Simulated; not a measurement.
# C2N: what a guessed cell relaxes into, part 3 of 3

The task: take a trial cell of C2N to zero force and stress.

DFT PBE, scalar-relativistic, plane waves, PAW.

### 7 Full relaxation

The end of the coarse run is made exact in the group found at a tolerance of 0.06 Å and reduced to its primitive cell.

Contents of input.yaml:

```yaml
crystal:
  lattice:
    - [3.4163644085, 0.0, 0.0]
    - [0.0, 3.4163644085, 0.0]
    - [0.0, 0.0, 3.4163644085]
  atoms:
    - { symbol: C, position: [0.25, 0.25, 0.25] }
    - { symbol: C, position: [0.75, 0.75, 0.25] }
    - { symbol: C, position: [0.25, 0.75, 0.75] }
    - { symbol: C, position: [0.75, 0.25, 0.75] }
    - { symbol: "N", position: [0.0, 0.0, 0.0] }
    - { symbol: "N", position: [0.5, 0.5, 0.5] }
basis:
  ecutwfc: 420
kpoints:
  mp_grid: { grid: [12, 12, 12] }
hamiltonian:
  xc: pbe
scf:
  occupations: { method: gaussian, width: 0.1 }
output:
  forces: true
  stress: true
  eigenvalues: true
relax:
  adjacent_minimum: "off"
  f_tol: 0.01
  max_steps: 80
  cell: { stress_tol: 0.05 }
```

Launch:

```console
dft run input.yaml --threads 1 --pin off --max-ram 2560MiB --backend cpu --events-out ev --progress --plain --runs-dir out
```

The log of the run:

```text
Warning: RAYON_NUM_THREADS=1 ignored (pool sized by the plan → 1); use --threads N
Engine: dft, x86_64-unknown-linux-gnu
Pseudopotentials: kind: paw
Pseudopotential: C, paw, valence charge 4, recommended cutoff 420 eV (normal), C.paw
Pseudopotential: N, paw, valence charge 5, recommended cutoff 420 eV (normal), N.paw
Functional definition: PBE
  parameter kappa = 0.804
  parameter beta = 0.06672455060314922
  exchange = pbe_x(kappa = kappa, mu = beta*pi^2/3)
  correlation = pbe_c(beta = beta)
Crystal: 6 atoms, lattice volume = 39.874 Å³
Basis set: ecut = 420 eV, 751 PW (Γ), exchange–correlation on 48×48×48 points (8 copies of the dense FFT grid, shifted against one another)
Bands: 19, of which v1, the nominal top of the filled ones, is band 13 counted from 1 (12 counted from 0)
Symmetry: 48 space group operations
Space group: Pn-3m (ITA 224), of the structure as read, at distance tolerance 3.4e-5 Å
k-points: 84 of 1728
Non-local potential: C, projectors of the file, l = 0: 2, l = 1: 2, l = 2: 1
Non-local potential: N, projectors of the file, l = 0: 2, l = 1: 2, l = 2: 1
PAW form: soft (Blöchl's): semilocal exchange-correlation on the pseudo side does not see the compensation charge
PAW one-centre angular grid: C, 110 points (default); XC on 64 Gauss nodes
PAW one-centre angular grid: N, 110 points (default); XC on 64 Gauss nodes
Initial density: superposition of atomic densities (neutral atoms: chi_scale 0, normalization atom), corrected by the library's trained network
Initial wavefunctions: pseudopotential atomic-orbital guess
Functional: x = pbe(κ = 0.804, μ = 0.2195149727645171), c = pbe(β = 0.06672455060314922)
SCF iter   1: F=—  HF=-1752.102382 eV  |F-HF|=—  |Δ(HF+E_count)|=         —  Δρ=1.80e-2  dr2=7.75e-2  ethr=1.77e-3  ⟨swp⟩=5.4  Hψ=7453  notcnv=0
preconditioner: auto → none  [metal: Δε(μ)=0.005 eV  Ē_g=12.820 eV  σ=0.100 eV  W_gap=0.03  n_scr=6 (ndim 8)  ℏωp=30.0 eV  f_vac=0.000  D(μ)=2.87/eV (n_scr^D=26)  sad-step TF]
SCF iter   2: F=—  HF=-1752.091526 eV  |F-HF|=—  |Δ(HF+E_count)|=   1.09e-2  Δρ=9.54e-3  dr2=2.21e-2  ethr=2.98e-4  ⟨swp⟩=1.2  Hψ=2294  notcnv=0
SCF iter   3: F=—  HF=-1752.090201 eV  |F-HF|=—  |Δ(HF+E_count)|=   1.33e-3  Δρ=1.32e-3  dr2=4.67e-4  ethr=8.50e-5  ⟨swp⟩=2.6  Hψ=2648  notcnv=0
SCF iter   4: F=—  HF=-1752.090287 eV  |F-HF|=—  |Δ(HF+E_count)|=   8.65e-5  Δρ=2.11e-4  dr2=8.60e-6  ethr=1.80e-6  ⟨swp⟩=2.1  Hψ=2511  notcnv=0
SCF iter   5: F=—  HF=-1752.090426 eV  |F-HF|=—  |Δ(HF+E_count)|=   1.39e-4  Δρ=1.99e-5  dr2=7.66e-8  ethr=3.85e-10  ⟨swp⟩=6.7  Hψ=8636  notcnv=0
SCF iter   6: F=-1752.090426 eV  HF=-1752.090426 eV  |F-HF|=1.59e-9  |Δ(HF+E_count)|=   6.81e-8  Δρ=2.38e-6  dr2=2.01e-9  ethr=2.95e-10  ⟨swp⟩=2.0  Hψ=5579  notcnv=0
SCF 1 converged in 6 iterations: F = -1752.090426 eV  dr2 = 2.01e-9
relax step   1: F+E_penalty+E_count = -1752.09042569 eV  Δ(F+E_penalty+E_count) = +0.000e0 eV  max|allowed force component| = 6.168e-18 eV/Å  Δτ_max = 0.0000 Å  P = +0.978 GPa  Ω = 39.874 Å³  (6 SCF iters, dr2 threshold 1.00e-7 eV, accepted)
Crystal: 6 atoms, lattice volume = 39.953 Å³
Initial density: handed on by an earlier stage of this run
Initial wavefunctions: those handed on with the density
iter 1 solved again at ethr=1.38e-7 eV; its pass at ethr=3.10e-3 eV (dr2=3.58e-5 eV) is discarded
SCF iter   1: F=—  HF=-1752.090227 eV  |F-HF|=—  |Δ(HF+E_count)|=         —  Δρ=3.35e-4  dr2=3.23e-5  ethr=1.38e-7  ⟨swp⟩=2.1  Hψ=10091  notcnv=0
preconditioner: auto → none  [metal: Δε(μ)=0.008 eV  Ē_g=12.828 eV  σ=0.100 eV  W_gap=0.04  n_scr=6 (ndim 8)  ℏωp=30.0 eV  f_vac=0.000  D(μ)=2.83/eV (n_scr^D=26)]
SCF iter   2: F=—  HF=-1752.090352 eV  |F-HF|=—  |Δ(HF+E_count)|=   1.24e-4  Δρ=1.38e-4  dr2=5.05e-6  ethr=1.24e-7  ⟨swp⟩=2.0  Hψ=2522  notcnv=0
iter 3 did not close the SCF: its close was put off for the readings that it lacked (scf_convergence_deferred on its scf_iter line)
SCF iter   3: F=-1752.090350 eV  HF=-1752.090350 eV  |F-HF|=1.00e-8  |Δ(HF+E_count)|=   1.14e-6  Δρ=1.27e-5  dr2=2.95e-8  ethr=1.94e-8  ⟨swp⟩=2.8  Hψ=2687  notcnv=0
iter 4 did not close the SCF: its close was put off for the readings that it lacked (scf_convergence_deferred on its scf_iter line)
SCF iter   4: F=-1752.090350 eV  HF=-1752.090350 eV  |F-HF|=1.58e-9  |Δ(HF+E_count)|=   1.57e-8  Δρ=3.32e-6  dr2=1.81e-9  ethr=1.14e-10  ⟨swp⟩=2.5  Hψ=2738  notcnv=0
iter 5 did not close the SCF: its close was put off for the readings that it lacked (scf_convergence_deferred on its scf_iter line)
SCF iter   5: F=-1752.090350 eV  HF=-1752.090350 eV  |F-HF|=7.96e-12  |Δ(HF+E_count)|=   1.86e-9  Δρ=2.27e-7  dr2=5.63e-12  ethr=6.95e-12  ⟨swp⟩=2.7  Hψ=2803  notcnv=0
SCF iter   6: F=-1752.090350 eV  HF=-1752.090350 eV  |F-HF|=2.27e-13  |Δ(HF+E_count)|=  8.87e-12  Δρ=2.44e-8  dr2=8.44e-14  ethr=1.00e-12  ⟨swp⟩=1.0  Hψ=3528  notcnv=0
SCF 2 converged in 6 iterations: F = -1752.090350 eV  dr2 = 8.44e-14
relax step   2: F+E_penalty+E_count = -1752.09035046 eV  Δ(F+E_penalty+E_count) = +7.523e-5 eV  max|allowed force component| = 1.187e-16 eV/Å  Δτ_max = 0.0000 Å  P = +0.471 GPa  Ω = 39.953 Å³  energy of the carried Pulay correction = -4.328e-4 eV  (6 SCF iters, dr2 threshold 6.00e-7 eV, accepted)
Crystal: 6 atoms, lattice volume = 40.027 Å³
iter 1 solved again at ethr=1.18e-7 eV; its pass at ethr=3.10e-3 eV (dr2=3.06e-5 eV) is discarded
SCF iter   1: F=—  HF=-1752.089932 eV  |F-HF|=—  |Δ(HF+E_count)|=         —  Δρ=3.10e-4  dr2=2.76e-5  ethr=1.18e-7  ⟨swp⟩=2.1  Hψ=10074  notcnv=0
preconditioner: auto → none  [metal: Δε(μ)=0.010 eV  Ē_g=12.809 eV  σ=0.100 eV  W_gap=0.06  n_scr=6 (ndim 8)  ℏωp=29.9 eV  f_vac=0.000  D(μ)=2.83/eV (n_scr^D=26)]
SCF iter   2: F=—  HF=-1752.090058 eV  |F-HF|=—  |Δ(HF+E_count)|=   1.26e-4  Δρ=1.28e-4  dr2=4.33e-6  ethr=1.06e-7  ⟨swp⟩=2.0  Hψ=2520  notcnv=0
iter 3 did not close the SCF: its close was put off for the readings that it lacked (scf_convergence_deferred on its scf_iter line)
SCF iter   3: F=-1752.090057 eV  HF=-1752.090057 eV  |F-HF|=7.98e-9  |Δ(HF+E_count)|=   9.71e-7  Δρ=1.18e-5  dr2=2.56e-8  ethr=1.67e-8  ⟨swp⟩=2.8  Hψ=2684  notcnv=0
iter 4 did not close the SCF: its close was put off for the readings that it lacked (scf_convergence_deferred on its scf_iter line)
SCF iter   4: F=-1752.090057 eV  HF=-1752.090057 eV  |F-HF|=1.29e-9  |Δ(HF+E_count)|=   1.32e-8  Δρ=3.09e-6  dr2=1.60e-9  ethr=9.83e-11  ⟨swp⟩=2.5  Hψ=2728  notcnv=0
iter 5 did not close the SCF: its close was put off for the readings that it lacked (scf_convergence_deferred on its scf_iter line)
SCF iter   5: F=-1752.090057 eV  HF=-1752.090057 eV  |F-HF|=7.05e-12  |Δ(HF+E_count)|=   1.56e-9  Δρ=2.15e-7  dr2=5.10e-12  ethr=6.16e-12  ⟨swp⟩=2.8  Hψ=2811  notcnv=0
SCF iter   6: F=-1752.090057 eV  HF=-1752.090057 eV  |F-HF|=2.27e-13  |Δ(HF+E_count)|=  7.73e-12  Δρ=2.35e-8  dr2=7.49e-14  ethr=1.00e-12  ⟨swp⟩=1.0  Hψ=3528  notcnv=0
SCF 3 converged in 6 iterations: F = -1752.090057 eV  dr2 = 7.49e-14
relax step   3: F+E_penalty+E_count = -1752.09005655 eV  Δ(F+E_penalty+E_count) = +2.939e-4 eV  max|allowed force component| = 4.934e-17 eV/Å  Δτ_max = 0.0000 Å  P = +0.004 GPa  Ω = 40.027 Å³  energy of the carried Pulay correction = -8.360e-4 eV  (6 SCF iters, dr2 threshold 5.55e-7 eV, accepted)
Initial wavefunctions: pseudopotential atomic-orbital guess (no wavefunctions were taken with the density)
iter 1 solved again at ethr=4.80e-8 eV; its pass at ethr=3.10e-3 eV (dr2=1.25e-5 eV) is discarded
SCF iter   1: F=—  HF=-1752.090617 eV  |F-HF|=—  |Δ(HF+E_count)|=         —  Δρ=2.29e-5  dr2=2.85e-8  ethr=4.80e-8  ⟨swp⟩=3.7  Hψ=11803  notcnv=0
SCF iter   2: F=—  HF=-1752.090752 eV  |F-HF|=—  |Δ(HF+E_count)|=   1.34e-4  Δρ=1.05e-5  dr2=5.45e-9  ethr=1.10e-10  ⟨swp⟩=2.2  Hψ=2709  notcnv=0
SCF iter   3: F=—  HF=-1752.090752 eV  |F-HF|=—  |Δ(HF+E_count)|=   1.81e-8  Δρ=1.22e-6  dr2=9.96e-11  ethr=2.10e-11  ⟨swp⟩=2.0  Hψ=2685  notcnv=0
iter 4 did not close the SCF: its close was put off for the readings that it lacked (scf_convergence_deferred on its scf_iter line)
SCF iter   4: F=-1752.090752 eV  HF=-1752.090752 eV  |F-HF|=4.77e-12  |Δ(HF+E_count)|=  2.43e-10  Δρ=1.61e-7  dr2=1.76e-12  ethr=1.00e-12  ⟨swp⟩=2.0  Hψ=2620  notcnv=0
iter 5 did not close the SCF: its close was put off for the readings that it lacked (scf_convergence_deferred on its scf_iter line)
SCF iter   5: F=-1752.090752 eV  HF=-1752.090752 eV  |F-HF|=4.55e-13  |Δ(HF+E_count)|=  4.55e-12  Δρ=2.62e-8  dr2=8.36e-14  ethr=1.00e-12  ⟨swp⟩=1.0  Hψ=1596  notcnv=0
iter 6 did not close the SCF: its close was put off for the readings that it lacked (scf_convergence_deferred on its scf_iter line)
SCF iter   6: F=-1752.090752 eV  HF=-1752.090752 eV  |F-HF|=4.55e-13  |Δ(HF+E_count)|=  2.27e-13  Δρ=1.18e-8  dr2=3.41e-14  ethr=1.00e-12  ⟨swp⟩=1.0  Hψ=1596  notcnv=0
iter 7 did not close the SCF: its close was put off for the readings that it lacked (scf_convergence_deferred on its scf_iter line)
SCF iter   7: F=-1752.090752 eV  HF=-1752.090752 eV  |F-HF|=2.27e-13  |Δ(HF+E_count)|=    0.00e0  Δρ=2.89e-9  dr2=2.18e-15  ethr=1.00e-12  ⟨swp⟩=1.0  Hψ=1596  notcnv=0
SCF iter   8: F=-1752.090752 eV  HF=-1752.090752 eV  |F-HF|=9.09e-13  |Δ(HF+E_count)|=  6.82e-13  Δρ=1.66e-9  dr2=6.62e-16  ethr=1.00e-12  ⟨swp⟩=1.2  Hψ=3553  notcnv=0
SCF 4 converged in 8 iterations: F = -1752.090752 eV  dr2 = 6.62e-16
relax step   4: F+E_penalty+E_count = -1752.09075186 eV  Δ(F+E_penalty+E_count) = -6.953e-4 eV  max|allowed force component| = 1.850e-17 eV/Å  Δτ_max = 0.0000 Å  P = +0.034 GPa  Ω = 40.027 Å³  stress off target by 3.36e-2 GPa  SCF on the basis re-selected at this cell (its energy is not comparable with the rows above)  (8 SCF iters)
basis re-selected at this cell: Δ(F+E_penalty+E_count) = -6.953e-4 eV, ΔP = +0.030 GPa vs the last step (what re-selecting the basis moved, of the pressure what is left beyond the Pulay correction that the steps carried, after the strain that the cell walked since its last selection, with what the two solves' SCF thresholds leave and, on support functions, any second-order correction that the steps lacked; it is no measure of the basis error at this ecutwfc). This SCF's stress stands 3.36e-2 GPa from its target on what of the cell is left free (relax.cell.stress_tol is 5.00e-2 GPa) and its largest allowed force component is 1.85e-17 eV/Å (relax.f_tol is 1.00e-2 eV/Å): within both
SCF converged after 8 iterations
Free energy (F): -1752.090752 eV
Harris-Foulkes:  -1752.090752 eV  (|F-HF|=9.09e-13)
Internal energy: -1752.076584 eV  (E = F + TS)
E sigma→0 (E₀):  -1752.083668 eV
Entropy (-TS):   -0.014168 eV (-2.361 meV/atom)
Fermi energy:    11.815378 eV
--- Per-component energies (eV) ---
  E_band       = 43.704704
  E_kinetic    = 605.471862
  E_local      = -617.383516  (includes V_loc(G=0)·N_el)
  E_nonlocal   = 198.495121
  E_hartree    = 149.560611
  E_xc         = -305.309558
  E_vxc        = -382.177135  (∫ρ·V_xc dr)
  E_paw        = -647.290747  (= ΣΔE_a)
  E_vpaw       = -59.823083  (= ΣTr[D̂ρ^β])
  E_aug_tail   = 0.000234  (compensation charges beyond the density's cutoff)
  E_ewald      = -1135.620590
  E_smearing   = -0.014168  (= −TS)
  E_closure    = -0.000000  (closes the sum)
  Σ components = -1752.090752   (vs F -1752.090752, Δ=0.00e0)
--- Forces (eV/Å), atoms counted from 1 ---
  atom   1  C     -0.00000000     0.00000000     0.00000000
  atom   2  C     -0.00000000     0.00000000     0.00000000
  atom   3  C     -0.00000000    -0.00000000    -0.00000000
  atom   4  C     -0.00000000     0.00000000     0.00000000
  atom   5  N      0.00000000    -0.00000000    -0.00000000
  atom   6  N      0.00000000     0.00000000     0.00000000
  max |Σ_I F_I| component: 1.85e-17 eV/Å
--- Stress (GPa, compression-positive) ---
        0.033643       0.000000       0.000000
        0.000000       0.033643       0.000000
        0.000000       0.000000       0.033643
  P = ⅓ Tr σ = 0.0336 GPa (0.336 kbar)
--- Band table (eV; the first three rows and the last of 84) ---
  k-point 0: bands = ["-12.0687", "-9.0374", "-1.2528", "-1.2528", "-1.2528", "1.5001", "1.5001", "1.5001", "5.2618", "5.2618", "7.9600", "12.2746", "12.2746", "12.2746", "15.2145", "15.2145", "15.2145", "15.2928", "15.2928"]
  k-point 1: bands = ["-12.0183", "-9.0759", "-1.3703", "-1.2219", "-1.2219", "1.3078", "1.4787", "1.4787", "5.3357", "5.5483", "8.1872", "12.0368", "12.1224", "12.1224", "14.6360", "14.6360", "15.1763", "15.1843", "15.9890"]
  k-point 2: bands = ["-11.8693", "-9.1963", "-1.6313", "-1.1328", "-1.1328", "0.8140", "1.4153", "1.4153", "5.5578", "6.3150", "8.7815", "11.4081", "11.7959", "11.7959", "14.0189", "14.0189", "14.8686", "15.0494", "16.8850"]
  k-point 83: bands = ["-9.6820", "-9.5768", "-2.4038", "-2.4038", "-2.4038", "-0.8116", "-0.8116", "-0.8116", "8.8622", "8.8622", "8.8622", "13.7167", "13.7167", "13.7167", "14.4743", "14.4743", "15.1263", "15.1263", "15.1263"]
--- Relaxed structure (3 steps of the walk, 3 accepted, 1 SCFs on fresh bases) ---
  F+E_penalty+E_count = -1752.09075186 eV   max|allowed force component| = 1.850e-17 eV/Å   (the final SCF, on the basis selected at the relaxed cell)
  cell:  # Å, volume = 40.0272 Å³
    - [3.4207269565322953, 5.456801509097168e-34, -8.024708101613482e-36]
    - [5.456801509097168e-34, 3.4207269565322953, 1.2037062152420224e-35]
    - [0.0, 1.2037062152420224e-35, 3.4207269565322953]
  atoms:
    - { symbol: C, position: [0.25000000000000006, 0.25000000000000006, 0.25000000000000006] }
    - { symbol: C, position: [0.7500000000000001, 0.7500000000000001, 0.25000000000000006] }
    - { symbol: C, position: [0.25000000000000006, 0.7500000000000001, 0.7500000000000001] }
    - { symbol: C, position: [0.7500000000000001, 0.25000000000000006, 0.7500000000000001] }
    - { symbol: N, position: [-2.2020964234801207e-37, -2.53852782151181e-37, -9.08058927960068e-36] }
    - { symbol: N, position: [0.5000000000000001, 0.5000000000000001, 0.5000000000000001] }
```

Wall time 35 s (1 thread of Intel Xeon at 2.50GHz (Skylake/Cascade Lake), shared host); peak memory 0.37 GiB.

Relaxation path:

| step | energy from step 1 (eV/cell) | largest force component (eV/Å) | pressure (GPa) | volume (Å³) |
| --- | --- | --- | --- | --- |
| 1 | 0.0000 | 0.0000 | 0.98 | 39.87 |
| 2 | 0.0001 | 0.0000 | 0.47 | 39.95 |
| 3 | 0.0004 | 0.0000 | 0.00 | 40.03 |
| 4 | -0.0003 | 0.0000 | 0.03 | 40.03 |

Step 1 is the start. Step 4 repeats the geometry before it on a plane-wave basis chosen anew for that cell, so its energy need not be comparable with the rows above.

|  | before | after | change |
| --- | --- | --- | --- |
| a (Å) | 3.416 | 3.421 | +0.1 % |
| b (Å) | 3.416 | 3.421 | +0.1 % |
| c (Å) | 3.416 | 3.421 | +0.1 % |
| volume (Å³/atom) | 6.65 | 6.67 | +0.4 % |
| shortest distance (Å) | 1.479 | 1.481 | +0.1 % |
| space group (0.01 Å) | Pn-3m | Pn-3m | same |

The run keeps the 48 symmetry operations of the start, so it could not have lowered the symmetry.

### 8 Outcome

This closing draws on all 3 parts. Changes of volume or cell count from the first structure of part 1.

```
                                                              quantity                                                                      value
                                symmetry at the end (tolerance 0.05 Å)                                                space group Pn-3m (No. 224)
                                                     conventional cell  a = 3.421 Å, b = 3.421 Å, c = 3.421 Å, α = 90.00°, β = 90.00°, γ = 90.00°
                                                                volume                                                               6.67 Å³/atom
energy over the elements (uncorrected; H, N, O, F and Cl as molecules)                                                              +3.29 eV/atom
                                                       gap on the mesh                                                               none (metal)
```

What this shows: The space group Pn-3m (No. 224) is kept, and the volume per atom shrinks by 49.1 % from the first guess. The formation energy is positive, so the separate elements lie lower. No finished test with a distortion of lower symmetry is shown, so the end may be a saddle point. A spin-polarised run here lost its starting moments, which speaks against magnetism, though one start doesn't rule it out. Other magnetic orders were not searched.
